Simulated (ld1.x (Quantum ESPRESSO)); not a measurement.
# Copper: generating and testing a PAW potential

Aim: build the potential from the settings below, then test how well it stands in for the atom: other configurations, scattering, ghost states and the plane-wave cutoff that it needs.

Program: ld1.x (Quantum ESPRESSO) 7.5. Reference atom: LDA (PW92), scalar-relativistic, spherical and spin-unpolarised. All values are calculated.

### Step 1. The atom and the settings

Typed settings, in words:

```json
{"element": "copper (Cu, Z = 29)", "type": "PAW", "frozen core": "[Ne] 3s2", "valence charge": "17", "reference configuration": "3p6 3d10 4s0 4p0 (charge +1)", "partial waves": "4s (bound, empty): rcut 1.45, rcutus 2.00 bohr; 4s channel at -0.45 Ry: rcut 1.45, rcutus 2.00 bohr; 3p (bound): rcut 1.05, rcutus 1.35 bohr; 4p (bound, empty): rcut 1.05, rcutus 1.35 bohr; 3d (bound): rcut 1.05, rcutus 1.30 bohr; 3d channel at 2.45 Ry: rcut 1.05, rcutus 1.30 bohr", "local potential": "all-electron potential smoothed inside 1.00 bohr (lloc = -1)", "core correction": "Bessel-smoothed model core inside 0.60 bohr", "augmentation charge": "PSQ, inside the norm-conserving radii"}
```

An earlier all-electron run gives the scale for the radii.

All-electron outer shells of the reference configuration (LDA (PW92), scalar-relativistic, ld1.x):

```csv
shell,level (eV),outermost node (bohr),outermost maximum (bohr)
2p,-924.88,–,0.16
3s,-122.84,0.29,0.61
3p,-80.75,0.26,0.62
3d,-14.01,–,0.60
4s,-12.15,0.89,2.11
4p,-6.63,0.97,2.74
```

### Step 2. Generating the potential

Cu.in

```
 &input
   title='Cu', zed=29., rel=1, dft='PW', iswitch=3,
   config='[Ar] 3d10 4s0 4p0',
   nld=3, rlderiv=2.20, eminld=-8.0, emaxld=5.0, deld=0.04
 /
 &inputp
   pseudotype=3, lpaw=.true., tm=.true., lloc=-1, rcloc=1.00,
   nlcc=.true., new_core_ps=.true., rcore=0.60,
   which_augfun='PSQ', rmatch_augfun_nc=.true.,
   file_pseudopw='Cu.UPF', file_wfcaegen='ae.wfc', file_wfcncgen='nc.wfc', file_beta='beta', file_chi='chi', file_wfcusgen='us.wfc'
 /
6
4S  1  0   0.00   0.00  1.45  2.00  0.0
4S  1  0   0.00  -0.45  1.45  2.00  0.0
3P  2  1   6.00   0.00  1.05  1.35  0.0
4P  3  1   0.00   0.00  1.05  1.35  0.0
3D  3  2  10.00   0.00  1.05  1.30  0.0
3D  3  2   0.00   2.45  1.05  1.30  0.0
 &test
   configts(1)='3p6 3d10 4s0 4p0'
 /
```

Started as:

```
$ ld1.x < Cu.in > Cu.out
```

The output, Cu.out (without the banner and most projector matrices):

```text
     Program LD1 v.7.5
     --------------------------- All-electron run ----------------------------

     Cu
     scalar relativistic calculation

     atomic number is 29.00
     dft =PW   lsd =0 sic =0 latt =0  beta=0.20 tr2=1.0E-14
     Exchange-correlation= PW
                           (   1   4   0   0   0   0   0)
     mesh =1199 r(mesh) = 100.25372 a.u. xmin = -7.00 dx = 0.01250
     1 Ry =  13.60569312 eV, c = 137.03599908

     n l     nl                  e(Ry)          e(Ha)          e(eV)
     1 0     1S 1( 2.00)      -649.8789      -324.9394     -8842.0527
     2 0     2S 1( 2.00)       -78.5570       -39.2785     -1068.8225
     2 1     2P 1( 6.00)       -67.9774       -33.9887      -924.8794
     3 0     3S 1( 2.00)        -9.0283        -4.5142      -122.8363
     3 1     3P 1( 6.00)        -5.9349        -2.9674       -80.7478
     3 2     3D 1(10.00)        -1.0295        -0.5147       -14.0068
     4 0     4S 1( 0.00)        -0.8931        -0.4466       -12.1516
     4 1     4P 1( 0.00)        -0.4871        -0.2435        -6.6272

     final scf error:  2.8E-16 reached in  32 iterations

     Etot =   -3303.907250 Ry,   -1651.953625 Ha,  -44951.948146 eV

     Ekin =    3351.673737 Ry,    1675.836868 Ha,   45601.844311 eV
     Encl =   -7943.290651 Ry,   -3971.645325 Ha, -108073.974978 eV
     Eh   =    1417.182659 Ry,     708.591329 Ha,   19281.752357 eV
     Exc  =    -129.472995 Ry,     -64.736497 Ha,   -1761.569836 eV

     normalization and overlap integrals

     s(1S/1S) =  1.000000  <r> =   0.0522  <r2> =    0.0037  r(max) =   0.0341
     s(2S/2S) =  1.000000  <r> =   0.2357  <r2> =    0.0655  r(max) =   0.1960
     s(2P/2P) =  1.000000  <r> =   0.2066  <r2> =    0.0524  r(max) =   0.1585
     s(3S/3S) =  1.000000  <r> =   0.7140  <r2> =    0.5903  r(max) =   0.6112
     s(3P/3P) =  1.000000  <r> =   0.7513  <r2> =    0.6691  r(max) =   0.6189
     s(3D/3D) =  1.000000  <r> =   1.0138  <r2> =    1.4166  r(max) =   0.6036
     s(4S/4S) =  1.000000  <r> =   2.5542  <r2> =    7.5130  r(max) =   2.1069
     s(4P/4P) =  1.000000  <r> =   3.3625  <r2> =   13.1750  r(max) =   2.7393

     ------------------------ End of All-electron run ------------------------

     --------------------- Generating PAW atomic setup --------------------

      Generating local potential from pseudized AE potential:
      Matching radius rcloc =   1.0000

      Local pseudo, rcloc= 1.008 Estimated cut-off energy=    24.17 Ry

      Computing core charge for nlcc:

       r > 0.60 : true rho core
      Core charge pseudized with two Bessel functions
      Integrated core pseudo-charge :   2.85
      Wfc-us  4S rcutus= 1.979  Estimated cut-off energy=    11.09 Ry
      Wfc-us  4S rcutus= 1.979  Estimated cut-off energy=    11.71 Ry
      Wfc-us  3P rcutus= 1.360  Estimated cut-off energy=    46.06 Ry
      Wfc-us  4P rcutus= 1.360  Estimated cut-off energy=    87.31 Ry
      Wfc-us  3D rcutus= 1.294  Estimated cut-off energy=    68.95 Ry
      Wfc-us  3D rcutus= 1.294  Estimated cut-off energy=   124.01 Ry

     Required augmentation: PSQ   radius:    2.000000

     Q pseudized with Bessel functions
     Expected ecutrho=     392.3139 due to l1=  2   l2=  2

     Estimated PAW energy = -392.182610 Ryd

     The PAW screened D coefficients
     0.98651     0.95927     0.00000     0.00000     0.00000     0.00000
     0.95927     0.93308     0.00000     0.00000     0.00000     0.00000
     0.00000     0.00000    -3.26478     0.62827     0.00000     0.00000
     0.00000     0.00000     0.62827    -0.00715     0.00000     0.00000
     0.00000     0.00000     0.00000     0.00000    -1.75374    -1.09644
     0.00000     0.00000     0.00000     0.00000    -1.09644    -3.59635

     The PAW descreened D coefficients (US)
     1.09539     1.03043     0.00000     0.00000     0.00000     0.00000
     1.03043     0.96913     0.00000     0.00000     0.00000     0.00000
     0.00000     0.00000     5.65819    -0.23430     0.00000     0.00000
     0.00000     0.00000    -0.23430    -4.58927     0.00000     0.00000
     0.00000     0.00000     0.00000     0.00000     6.28850     3.72805
     0.00000     0.00000     0.00000     0.00000     3.72805    -1.45309

     ------------------- End of pseudopotential generation -------------------

     [... the all-electron block is printed once more ...]


     Computing logarithmic derivative in   2.20114
     Computing logarithmic derivative in   2.20114
     Computing the partial wave expansion
     R is outside the sphere for l=    0 j= 0.00
     R is outside the sphere for l=    0 j= 0.00
     R is outside the sphere for l=    1 j= 0.00
     R is outside the sphere for l=    1 j= 0.00
     R is outside the sphere for l=    2 j= 0.00
     R is outside the sphere for l=    2 j= 0.00

     ---------------------- Testing the pseudopotential ----------------------

     Cu
     scalar relativistic calculation

     atomic number is 29.00   valence charge is 17.00
     dft = SLA  PW   NOGX NOGC   lsd =0 sic =0 latt =0  beta=0.20 tr2=1.0E-14
     mesh =1199 r(mesh) = 100.25372 xmin = -7.00 dx = 0.01250

     n l     nl             e AE (Ry)        e PS (Ry)    De AE-PS (Ry)
     2 1     3P   1( 6.00)       -5.93485       -5.93486        0.00001
     3 2     3D   1(10.00)       -1.02948       -1.02949        0.00001
     1 0     4S   1( 0.00)       -0.89312       -0.89313        0.00000
     3 1     4P   1( 0.00)       -0.48709       -0.48709       -0.00000

     eps = 3.4E-17  iter =  6

     Etot =   -3303.907250 Ry,   -1651.953625 Ha,  -44951.948146 eV
     Etotps =  -392.182630 Ry,    -196.091315 Ha,   -5335.916507 eV

     Ekin =     369.749783 Ry,     184.874892 Ha,    5030.702082 eV
     Encl =    -896.190906 Ry,    -448.095453 Ha,  -12193.298451 eV
     Ehrt =     263.731475 Ry,     131.865737 Ha,    3588.249510 eV
     Ecxc =    -129.472981 Ry,     -64.736491 Ha,   -1761.569648 eV
     (Ecc =      -4.466613 Ry,      -2.233306 Ha,     -60.771360 eV)

     ---------------------- End of pseudopotential test ----------------------
```

It took 2.4 s on 1 thread of Neoverse-V1, shared host. This counts the later configuration tests of the new file too.

Partial waves on a coarse radial grid (AE all-electron, PS pseudo):

```
r (bohr)   3d AE   3d PS
   0.100  0.1040  0.0046
   0.200  0.3883  0.0347
   0.300  0.6664  0.1072
   0.400  0.8549  0.2240
   0.500  0.9506  0.3718
   0.600  0.9768  0.5263
   0.700  0.9590  0.6600
   0.800  0.9168  0.7513
   0.900  0.8626  0.7906
   1.000  0.8040  0.7825
   1.100  0.7453  0.7424
   1.200  0.6885  0.6886
   1.300  0.6348  0.6348
   1.400  0.5847  0.5847
   1.500  0.5383  0.5383
   1.600  0.4953  0.4953
   1.700  0.4558  0.4558
   1.800  0.4194  0.4194
   1.900  0.3859  0.3859
   2.000  0.3550  0.3550
   2.100  0.3266  0.3266
   2.200  0.3005  0.3005
   2.300  0.2764  0.2764
   2.400  0.2542  0.2542
   2.500  0.2338  0.2338
   2.600  0.2150  0.2150
```

[end of part 1 of 2]
